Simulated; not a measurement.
# AlZnSiH₃O: geometry optimisation

Aim: relax AlZnSiH₃O at this level.

Computed with an electronic-structure code. Level: RKS r2SCAN0-D4/def2-SVP.

**1. Where the work starts**

SMILES `[O]1[AlH][SiH2][Zn]1`, 7 atoms, charge 0, spin multiplicity 1.

Atoms are counted from 1 here; the program's logs count them from 0.

Bond lengths: O1–Al2 1.730 Å, O1–Zn4 1.894 Å, Al2–Si3 2.516 Å, Al2–H5 1.595 Å, Si3–Zn4 2.371 Å, Si3–H6 1.508 Å, Si3–H7 1.508 Å. Angles: Al2–O1–Zn4 93.8°, O1–Al2–Si3 100.1°, O1–Al2–H5 125.3°, Si3–Al2–H5 134.6°, Al2–Si3–Zn4 65.6°, Al2–Si3–H6 121.4°, Al2–Si3–H7 121.4°, Zn4–Si3–H6 117.0°, Zn4–Si3–H7 116.8°, H6–Si3–H7 108.7°, O1–Zn4–Si3 100.5°.

As a file:

```xyz
7

O    -1.9489   -0.5882   -0.7204
Al   -0.4492    0.0775   -1.2681
Si    0.8266    0.1323    0.8992
Zn   -1.3786   -0.7193    1.0814
H    -0.1223    0.4988   -2.7712
H     1.1203    1.4321    1.6053
H     1.9521   -0.8331    1.1738
```

**2. Relaxation**

Contents of input.yaml:

```yaml
crystal:
  periodic: [false, false, false]
  atoms:
    - { symbol: O, position_ang: [-1.948859, -0.58816, -0.720362] }
    - { symbol: Al, position_ang: [-0.449213, 0.077469, -1.26814] }
    - { symbol: Si, position_ang: [0.826639, 0.132253, 0.899195] }
    - { symbol: Zn, position_ang: [-1.378635, -0.719256, 1.081368] }
    - { symbol: H, position_ang: [-0.122336, 0.498757, -2.771155] }
    - { symbol: H, position_ang: [1.120307, 1.43207, 1.605328] }
    - { symbol: H, position_ang: [1.952098, -0.833133, 1.173776] }
basis:
  gaussian: { orbitals: def2-SVP }
hamiltonian:
  xc: { name: r2SCAN0 }
  dispersion: d4
output:
  forces: true
relax:
  f_tol: 0.003
  max_steps: 120
```

Command:

```sh
dft run input.yaml --threads 1 --pin off --max-ram 2560MiB --backend cpu --events-out ev --progress --plain --runs-dir out
```

What it wrote:

```text
Warning: RAYON_NUM_THREADS=1 ignored (pool sized by the plan → 1); use --threads N
The last accepted step is kept in <dir> (removed where the run ends without a failure and the disk answers)
Engine: dft, aarch64-unknown-linux-gnu
Functional definition: r2SCAN0
  parameter a = 0.25
  parameter k0 = 0.174
  parameter k1 = 0.065
  parameter a1 = 4.9479
  exchange = (1 - a)*r2scan_x(k0 = k0, k1 = k1, a1 = a1) + a*exact_x
  correlation = r2scan_c
958 factors; integrals over basis functions are off by at most 2.6e-4 eV
mean field evaluation 1: about -64965.4262 eV, gradient 6.3e1 eV
mean field evaluation 2: about -64865.9172 eV, gradient 1.8e2 eV
mean field evaluation 4: about -64972.4639 eV, gradient 1.9e1 eV
mean field evaluation 8: about -64973.1781 eV, gradient 2.8e-1 eV
mean field evaluation 16: about -64973.1784 eV, gradient 7.6e-5 eV
mean field -64973.17843328 eV, -2387.7202670208 hartree, gradient 7.6e-5 eV, S^2 0.000000; 0 other end points of the search recorded, 0 dependent functions left out
the calculation of the forces begins
reference -64973.17844527 eV, -2387.7202674615 hartree; 34, 34 occupied and 62, 62 virtual orbitals, 958 factors
relax step   1: F+E_penalty+E_count = -64973.22585840 eV  Δ(F+E_penalty+E_count) = +0.000e0 eV  max|allowed force component| = 9.409e-1 eV/Å  Δτ_max = 0.0000 Å  (27 SCF iters, accepted)
these checks for a lower state are left out or cut short: starts, cluster_reference, orbital_swaps, neighbouring_geometries, increment
958 factors; integrals over basis functions are off by at most 2.8e-4 eV
mean field -64973.20645834 eV, -2387.7212969228 hartree, gradient 2.2e-5 eV, S^2 0.000000; 0 other end points of the search recorded, 0 dependent functions left out
the calculation of the forces begins
reference -64973.20647032 eV, -2387.7212973632 hartree; 34, 34 occupied and 62, 62 virtual orbitals, 958 factors
relax step   2: F+E_penalty+E_count = -64973.25407315 eV  Δ(F+E_penalty+E_count) = -2.821e-2 eV  max|allowed force component| = 4.580e-1 eV/Å  Δτ_max = 0.0387 Å  (32 SCF iters, accepted)
these checks for a lower state are left out or cut short: starts, cluster_reference, orbital_swaps, neighbouring_geometries, increment
958 factors; integrals over basis functions are off by at most 3.1e-4 eV
mean field -64973.21356724 eV, -2387.7215581700 hartree, gradient 2.2e-5 eV, S^2 0.000000; 0 other end points of the search recorded, 0 dependent functions left out
the calculation of the forces begins
reference -64973.21357920 eV, -2387.7215586097 hartree; 34, 34 occupied and 62, 62 virtual orbitals, 958 factors
relax step   3: F+E_penalty+E_count = -64973.26122690 eV  Δ(F+E_penalty+E_count) = -7.154e-3 eV  max|allowed force component| = 2.622e-2 eV/Å  Δτ_max = 0.0158 Å  (32 SCF iters, accepted)
these checks for a lower state are left out or cut short: starts, cluster_reference, orbital_swaps, neighbouring_geometries, increment
958 factors; integrals over basis functions are off by at most 3.1e-4 eV
mean field evaluation 32: about -64973.1612 eV, gradient 3.3e-1 eV
mean field -64973.21372342 eV, -2387.7215639097 hartree, gradient 1.1e-5 eV, S^2 0.000000; 0 other end points of the search recorded, 0 dependent functions left out
the calculation of the forces begins
reference -64973.21373538 eV, -2387.7215643493 hartree; 34, 34 occupied and 62, 62 virtual orbitals, 958 factors
relax step   4: F+E_penalty+E_count = -64973.26138546 eV  Δ(F+E_penalty+E_count) = -1.586e-4 eV  max|allowed force component| = 1.244e-2 eV/Å  Δτ_max = 0.0055 Å  (26 SCF iters, accepted)
these checks for a lower state are left out or cut short: starts, cluster_reference, orbital_swaps, neighbouring_geometries, increment
958 factors; integrals over basis functions are off by at most 3.1e-4 eV
mean field -64973.21373568 eV, -2387.7215643603 hartree, gradient 2.5e-5 eV, S^2 0.000000; 0 other end points of the search recorded, 0 dependent functions left out
the calculation of the forces begins
reference -64973.21374765 eV, -2387.7215648000 hartree; 34, 34 occupied and 62, 62 virtual orbitals, 958 factors
relax step   5: F+E_penalty+E_count = -64973.26139529 eV  Δ(F+E_penalty+E_count) = -9.830e-6 eV  max|allowed force component| = 7.223e-3 eV/Å  Δτ_max = 0.0030 Å  (24 SCF iters, accepted)
these checks for a lower state are left out or cut short: starts, cluster_reference, orbital_swaps, neighbouring_geometries, increment
958 factors; integrals over basis functions are off by at most 3.1e-4 eV
mean field -64973.21374823 eV, -2387.7215648214 hartree, gradient 6.2e-5 eV, S^2 0.000000; 0 other end points of the search recorded, 0 dependent functions left out
the calculation of the forces begins
reference -64973.21376019 eV, -2387.7215652610 hartree; 34, 34 occupied and 62, 62 virtual orbitals, 958 factors
relax step   6: F+E_penalty+E_count = -64973.26140744 eV  Δ(F+E_penalty+E_count) = -1.215e-5 eV  max|allowed force component| = 1.810e-3 eV/Å  Δτ_max = 0.0013 Å  (21 SCF iters, accepted)
958 factors; integrals over basis functions are off by at most 3.1e-4 eV
mean field evaluation 64: about -64973.2137 eV, gradient 7.2e-5 eV
mean field -64973.21374823 eV, -2387.7215648214 hartree, gradient 6.2e-5 eV, S^2 0.000000; 1 other end points of the search recorded, 0 dependent functions left out
the calculation of the forces begins
reference -64973.21376019 eV, -2387.7215652610 hartree; 34, 34 occupied and 62, 62 virtual orbitals, 958 factors
Total energy: -64973.26141940 eV, -2387.7233167047 hartree
Atom 0 at    -1.909302    -0.574351    -0.695914 Å, force     0.000550     0.001162     0.000115 eV/Å
Atom 1 at    -0.447222     0.079920    -1.267966 Å, force     0.001154     0.000370     0.000153 eV/Å
Atom 2 at     0.813019     0.127058     0.900414 Å, force     0.000271     0.000387    -0.001047 eV/Å
Atom 3 at    -1.380267    -0.719897     1.077059 Å, force    -0.001810    -0.001443     0.000373 eV/Å
Atom 4 at    -0.117131     0.492198    -2.753916 Å, force    -0.000702    -0.000765    -0.000123 eV/Å
Atom 5 at     1.106621     1.417184     1.587006 Å, force     0.000160    -0.000145     0.000379 eV/Å
Atom 6 at     1.934282    -0.822113     1.153326 Å, force     0.000376     0.000435     0.000150 eV/Å
Dipole moment:    -0.064210    -0.099313     0.392199 e Å
```

It took 60 s on 1 thread of Arm Neoverse V1, shared host; peak memory 0.23 GiB.

Step by step:

| step | energy from step 1 (eV) | largest force component (eV/Å) |
| --- | --- | --- |
| 1 | 0.0000 | 0.9409 |
| 2 | -0.0282 | 0.4580 |
| 3 | -0.0354 | 0.0262 |
| 4 | -0.0355 | 0.0124 |
| 5 | -0.0355 | 0.0072 |
| 6 | -0.0355 | 0.0018 |

Bonds that changed most:

```
   bond  before (Å)  after (Å)  change (Å)
 O1–Zn4       1.894      1.856      -0.038
 O1–Al2       1.730      1.701      -0.029
 Al2–H5       1.595      1.577      -0.018
 Si3–H6       1.508      1.491      -0.017
 Si3–H7       1.508      1.491      -0.017
Si3–Zn4       2.371      2.358      -0.013
Al2–Si3       2.516      2.508      -0.007
```

**3. What came out**

| quantity | value |
| --- | --- |
| energy gained | 0.0355 eV |
| root mean square move | 0.026 Å |
| dipole moment | 1.97 D |

Bond lengths: O1–Al2 1.701 Å, O1–Zn4 1.856 Å, Al2–Si3 2.508 Å, Al2–H5 1.577 Å, Si3–Zn4 2.358 Å, Si3–H6 1.491 Å, Si3–H7 1.491 Å. Angles: Al2–O1–Zn4 96.1°, O1–Al2–Si3 98.5°, O1–Al2–H5 126.7°, Si3–Al2–H5 134.8°, Al2–Si3–Zn4 65.8°, Al2–Si3–H6 120.9°, Al2–Si3–H7 120.8°, Zn4–Si3–H6 117.4°, Zn4–Si3–H7 117.3°, H6–Si3–H7 109.0°, O1–Zn4–Si3 99.5°. No frequencies were computed here.
